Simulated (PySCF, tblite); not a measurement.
# C₃H₁₁BN+: geometry, infrared bands and NMR shifts

What infrared bands and NMR shifts should C₃H₁₁BN+ (`C[NH2+]B(C)C`) show?

The runs use tblite 0.8.0 and PySCF 2.14.0, with density-fitted response routines of our own; the level of theory stands in each step. All values are computed, except where a source is named. Atoms are numbered from 0 throughout.

## 1. The starting structure

16 atoms, charge 1, multiplicity 1; geometry from: force field or distance geometry start.

Bonds of the start (Å): C0–N1 1.48, N1–B2 1.53, B2–C3 1.58, B2–C4 1.60, C0–H5 1.11, C0–H6 1.12, C0–H7 1.11, N1–H8 1.05, N1–H9 1.03, C3–H10 1.11, C3–H11 1.12, C3–H12 1.13, C4–H13 1.10, C4–H14 1.12, C4–H15 1.11.

## 2. Optimising the geometry with GFN2-xTB

Job settings and geometry (Å):

```
{"job": {"kind": "relax", "xc": "GFN2-xTB", "basis": "xTB"}, "charge": 1, "multiplicity": 1}
C      1.935600    -0.215100     0.262300
N      0.890900    -0.098100    -0.780200
B     -0.487400     0.056300    -0.142000
C     -1.184100    -1.147300     0.614800
C     -1.296400     1.428900    -0.283300
H      1.763200    -1.117300     0.888500
H      1.936600     0.696600     0.906600
H      2.931900    -0.296700    -0.211800
H      0.911000    -0.966000    -1.364000
H      1.109400     0.722000    -1.369300
H     -2.150500    -1.405300     0.132300
H     -0.529700    -2.051300     0.601200
H     -1.375300    -0.864700     1.688200
H     -1.517200     1.832400     0.715400
H     -0.697500     2.184800    -0.848700
H     -2.248200     1.249600    -0.821600
```

The run is started by

```
$ OMP_NUM_THREADS=1 python probes_run.py task.json out
```

The driver reads the jobs from task.json and runs them one after another.

The program printed:

```text
step      E/eV     max force
  0    -428.90944    1.847
  1    -429.05680    0.792
  2    -429.12972    0.405
  3    -429.14201    0.307
  4    -429.14854    0.163
  5    -429.15095    0.114
  6    -429.15275    0.096
  7    -429.15399    0.122
  8    -429.15485    0.085
  9    -429.15540    0.060
 10    -429.15603    0.083
 11    -429.15687    0.083
 12    -429.15788    0.098
 13    -429.15878    0.080
 14    -429.15942    0.079
 15    -429.15995    0.070
 16    -429.16053    0.078
 17    -429.16113    0.072
 18    -429.16158    0.050
 19    -429.16180    0.035
 20    -429.16190    0.030
 21    -429.16196    0.021
 22    -429.16203    0.018
 23    -429.16208    0.019
 24    -429.16215    0.024
 25    -429.16224    0.031
 26    -429.16236    0.034
 27    -429.16248    0.028
 28    -429.16256    0.020
 29    -429.16263    0.020
 30    -429.16271    0.028
 31    -429.16284    0.043
 32    -429.16298    0.041
 33    -429.16310    0.029
 34    -429.16320    0.027
 35    -429.16332    0.038
 36    -429.16350    0.050
 37    -429.16370    0.049
 38    -429.16388    0.034
 39    -429.16407    0.041
 40    -429.16434    0.064
 41    -429.16476    0.091
 42    -429.16528    0.096
 43    -429.16577    0.061
 44    -429.16614    0.058
 45    -429.16644    0.060
 46    -429.16675    0.066
 47    -429.16702    0.049
 48    -429.16719    0.032
 49    -429.16732    0.031
 50    -429.16743    0.039
 51    -429.16757    0.039
 52    -429.16782    0.031
 53    -429.16807    0.046
 54    -429.16841    0.065
 55    -429.16889    0.076
 56    -429.16945    0.075
 57    -429.16995    0.061
 58    -429.17042    0.053
 59    -429.17076    0.095
 60    -429.17148    0.081
 61    -429.17200    0.049
 62    -429.17258    0.041
 63    -429.17274    0.042
 64    -429.17325    0.058
 65    -429.17350    0.043
 66    -429.17369    0.021
 67    -429.17374    0.015
 68    -429.17377    0.012
 69    -429.17380    0.014
 70    -429.17383    0.010
 71    -429.17385    0.011
 72    -429.17387    0.015
 73    -429.17392    0.018
 74    -429.17397    0.018
 75    -429.17403    0.019
 76    -429.17407    0.017
 77    -429.17410    0.016
 78    -429.17415    0.016
 79    -429.17420    0.013
 80    -429.17423    0.010
```

Step by step: (not every step is listed)

```tsv
step	energy from step 0 (eV)	largest force (eV/Å)
0	0.0000	1.8468
1	-0.1474	0.7917
2	-0.2203	0.4046
3	-0.2326	0.3067
4	-0.2391	0.1627
5	-0.2415	0.1136
6	-0.2433	0.0959
7	-0.2446	0.1219
8	-0.2454	0.0847
14	-0.2500	0.0794
20	-0.2525	0.0303
26	-0.2529	0.0341
32	-0.2535	0.0412
38	-0.2544	0.0337
44	-0.2567	0.0578
50	-0.2580	0.0388
56	-0.2600	0.0752
62	-0.2631	0.0412
68	-0.2643	0.0119
74	-0.2645	0.0179
75	-0.2646	0.0192
76	-0.2646	0.0175
77	-0.2647	0.0156
78	-0.2647	0.0160
79	-0.2648	0.0133
80	-0.2648	0.0104
```

Distances of close pairs at the start and the end, largest changes first:

```tsv
bond	before (Å)	after (Å)	change (Å)
B2–C4	1.600	1.549	-0.051
C3–H12	1.126	1.092	-0.035
B2–C3	1.583	1.549	-0.034
C4–H14	1.118	1.087	-0.031
C3–H11	1.116	1.087	-0.029
C0–H6	1.116	1.088	-0.029
N1–B2	1.527	1.552	+0.026
C0–H5	1.112	1.088	-0.024
```

The next job starts from the end point, and lists it.

## 3. Infrared spectrum with GFN2-xTB

Job settings and geometry (Å):

```
{"job": {"kind": "ir", "xc": "GFN2-xTB", "basis": "xTB"}, "charge": 1, "multiplicity": 1}
C      1.908194    -0.025325     0.232436
N      0.834216    -0.224191    -0.772684
B     -0.560549    -0.006321    -0.126931
C     -1.218324    -1.241814     0.536389
C     -1.138826     1.428842    -0.192886
H      1.780176    -0.732229     1.049167
H      1.851899     0.984336     0.633085
H      2.887162    -0.175652    -0.218421
H      0.916746    -1.172585    -1.148628
H      0.986950     0.430418    -1.544725
H     -2.255389    -1.362590     0.223081
H     -0.711433    -2.188219     0.364374
H     -1.293460    -1.109433     1.617422
H     -1.598813     1.742477     0.742745
H     -0.434622     2.200485    -0.494526
H     -1.961526     1.460746    -0.911311
```

The program printed:

```text
mode    cm-1     km/mol
  1      33.3      2.26
  2      50.4      4.47
  3      77.6      7.44
  4     179.2      0.84
  5     200.2      0.07
  6     295.0      2.55
  7     336.4      4.27
  8     387.5      0.93
  9     661.4      2.16
 10     708.2      1.08
 11     783.0     22.88
 12     835.5    103.01
 13     847.0     64.58
 14     864.2     13.23
 15     978.1      6.37
 16    1033.1     19.48
 17    1041.9    273.84
 18    1084.6     58.62
 19    1216.2     49.12
 20    1252.4    196.28
 21    1255.3    151.21
 22    1368.6    129.19
 23    1381.2     84.67
 24    1411.5     14.39
 25    1425.8      7.32
 26    1434.2      5.50
 27    1454.1     28.18
 28    1456.9     16.67
 29    1461.1     24.21
 30    1463.0     37.29
 31    1477.2     45.59
 32    2980.7      2.37
 33    2989.1      1.61
 34    3026.4      8.13
 35    3038.8      3.67
 36    3045.6      8.67
 37    3046.5     11.21
 38    3052.7      0.46
 39    3064.1      0.11
 40    3064.8      1.08
 41    3280.6     28.30
 42    3283.3     32.52
```

Which atoms move in the most intense modes:

```tsv
cm⁻¹	km/mol	atoms
836	103.0	H12 21 %, B2 18 %, H15 15 %, C3 11 %
847	64.6	H13 23 %, H10 18 %, B2 12 %, C4 11 %
1042	273.8	B2 21 %, H7 19 %
1085	58.6	B2 32 %, H7 13 %
1252	196.3	B2 55 %, H8 13 %
1255	151.2	H9 33 %, H8 23 %, N1 19 %
1369	129.2	H10 20 %, H12 20 %, H13 18 %, H15 18 %
1381	84.7	H10 19 %, H12 18 %, H13 18 %, H15 18 %
```

## 4. Chemical shifts: PBE0/pcSseg-1

Same as in step 3 but for these lines:

```diff
@@ -1,2 +1,2 @@
-{"job": {"kind": "ir", "xc": "GFN2-xTB", "basis": "xTB"}, "charge": 1, "multiplicity": 1}
+{"job": {"kind": "nmr", "xc": "PBE0", "basis": "pcSseg-1"}, "charge": 1, "multiplicity": 1}
 C      1.908194    -0.025325     0.232436
```

With the program's defaults for keys left out, this is: GIAO PBE0/pcSseg-1 NMR shielding, non-relativistic, gas phase.

The program printed:

```text
coarse grid: 12232 points
cycle   1  E = -199.9829719432  dE =  5.411e-01  |g| = 4.413e-01  |ddm| = 3.192e+00
cycle   2  E = -199.9832829135  dE = -3.110e-04  |g| = 4.512e-01  |ddm| = 7.700e-01
cycle   3  E = -200.0339305785  dE = -5.065e-02  |g| = 4.879e-02  |ddm| = 3.547e-01
cycle   4  E = -200.0342830723  dE = -3.525e-04  |g| = 2.234e-02  |ddm| = 3.445e-02
cycle   5  E = -200.0343819137  dE = -9.884e-05  |g| = 3.455e-03  |ddm| = 1.391e-02
cycle   6  E = -200.0343846922  dE = -2.778e-06  |g| = 4.233e-04  |ddm| = 3.295e-03
final grid: 114920 points
cycle   7  E = -200.0565336183  dE = -3.700e-05  |g| = 8.881e-03  |ddm| = 2.252e-02
cycle   8  E = -200.0565309493  dE =  2.669e-06  |g| = 9.640e-03  |ddm| = 1.226e-02
cycle   9  E = -200.0565527712  dE = -2.182e-05  |g| = 5.417e-04  |ddm| = 6.350e-03
cycle  10  E = -200.0565528258  dE = -5.459e-08  |g| = 1.729e-04  |ddm| = 3.980e-04
cycle  11  E = -200.0565528317  dE = -5.948e-09  |g| = 2.328e-05  |ddm| = 1.098e-04
cycle  12  E = -200.0565528319  dE = -1.205e-10  |g| = 3.335e-06  |ddm| = 2.209e-05
converged SCF energy = -200.0565528319

GIAO shielding tensors (ppm)
atom      isotropic    diamagn.    paramagn.     s11        s22        s33       span
  0 C      159.489     247.485     -87.997    142.824    146.165    189.477     46.653
  1 N      195.046     324.723    -129.677    179.602    191.186    214.349     34.747
  2 B       22.302     193.651    -171.349    -83.328     51.812     98.424    181.752
  3 C      174.712     255.236     -80.524    146.656    182.381    195.100     48.444
  4 C      174.752     255.304     -80.552    147.277    183.566    193.415     46.138
  5 H       28.711      29.584      -0.873     23.880     27.520     34.734     10.853
  6 H       28.700      29.530      -0.829     23.957     27.399     34.746     10.789
  7 H       28.129      26.647       1.482     23.795     25.331     35.260     11.465
  8 H       27.037      31.904      -4.866     22.325     22.903     35.884     13.559
  9 H       27.042      31.889      -4.847     22.289     23.081     35.756     13.467
 10 H       29.605      29.043       0.562     25.427     27.589     35.800     10.373
 11 H       30.749      31.510      -0.762     26.417     29.633     36.197      9.779
 12 H       29.892      29.906      -0.014     26.379     27.194     36.102      9.724
 13 H       29.578      29.954      -0.376     25.710     27.629     35.395      9.685
 14 H       30.700      31.705      -1.005     26.433     29.701     35.965      9.532
 15 H       30.077      28.795       1.282     25.917     27.397     36.916     10.999
```

It took 18 s on 1 thread of AMD EPYC 7R43, shared host; peak memory 0.68 GiB.

The references, computed at this level on geometries of the same kind, shield at (ppm): ¹H TMS 31.72, ¹³C TMS 186.9, ¹⁵N NH3 267.7, ¹¹B BF3·OEt2 100.1. Their shielding less the atom's gives the shift. The references are single molecules in the gas phase, so shifts against H2O, NH3 or PH3 are not on the usual liquid scales. Atoms listed in one row are averaged.

```tsv
atoms	environment	σ (ppm)	δ (ppm)
C0	methyl carbon bonded to N	159.5	27.4
C3, C4	methyl carbon bonded to B	174.7	12.2
H8, H9	hydrogen on an ammonium nitrogen	27.04	4.68
H5, H6, H7	hydrogen on a methyl carbon bonded to N	28.51	3.20
H10, H11, H12, H13, H14, H15	hydrogen on a methyl carbon bonded to B	30.10	1.62
N1	ammonium nitrogen	195.0	72.7
B2	boron bonded to 2 C, N	22.3	77.8
```

Charges from the same density, by scheme (e):

```tsv
atoms	Mulliken	IAO	Hirshfeld	ESP fit
C0	-0.18	-0.32	-0.01	-0.24
N1	-0.39	-0.29	-0.01	-0.31
B2	0.40	0.44	0.30	0.63
C3, C4	-0.50	-0.60	-0.18	-0.75
```

Mayer bond orders: C0–N1 0.91, N1–B2 0.75, B2–C3 1.16, B2–C4 1.15.

## 5. Outcome

| quantity | value |
| --- | --- |
| strongest single infrared mode (GFN2-xTB) | 1042 cm⁻¹, 274 km/mol |
| zero-point energy (GFN2-xTB) | 89.1 kcal/mol |
| ¹³C shifts against TMS (PBE0/pcSseg-1) | 27.4, 12.2 ppm |
| ¹H shifts against TMS (PBE0/pcSseg-1) | 4.68, 3.20, 1.62 ppm |
| ¹⁵N shifts against NH3 (PBE0/pcSseg-1) | 72.7 ppm |
| ¹¹B shifts against BF3·OEt2 (PBE0/pcSseg-1) | 77.8 ppm |

What this shows: The optimisation took 80 steps and gained 0.265 eV; among the bonded pairs, B2–C4 changed most, from 1.600 to 1.549 Å. All 42 modes are real, so the xTB geometry is a minimum. The strongest single mode, at 1042 cm⁻¹, is spread over many atoms; the largest shares are those of B2, H7. Unscaled tight-binding wavenumbers are off by several per cent, some by more. Its intensities can rank the bands wrongly. C0 (methyl carbon bonded to N) lies farthest downfield among carbon, at 27.4 ppm; pulled downfield by the heteroatom. At PBE0/pcSseg-1: The widest tensor belongs to B2: span 182 ppm, with a paramagnetic part of -171 ppm.
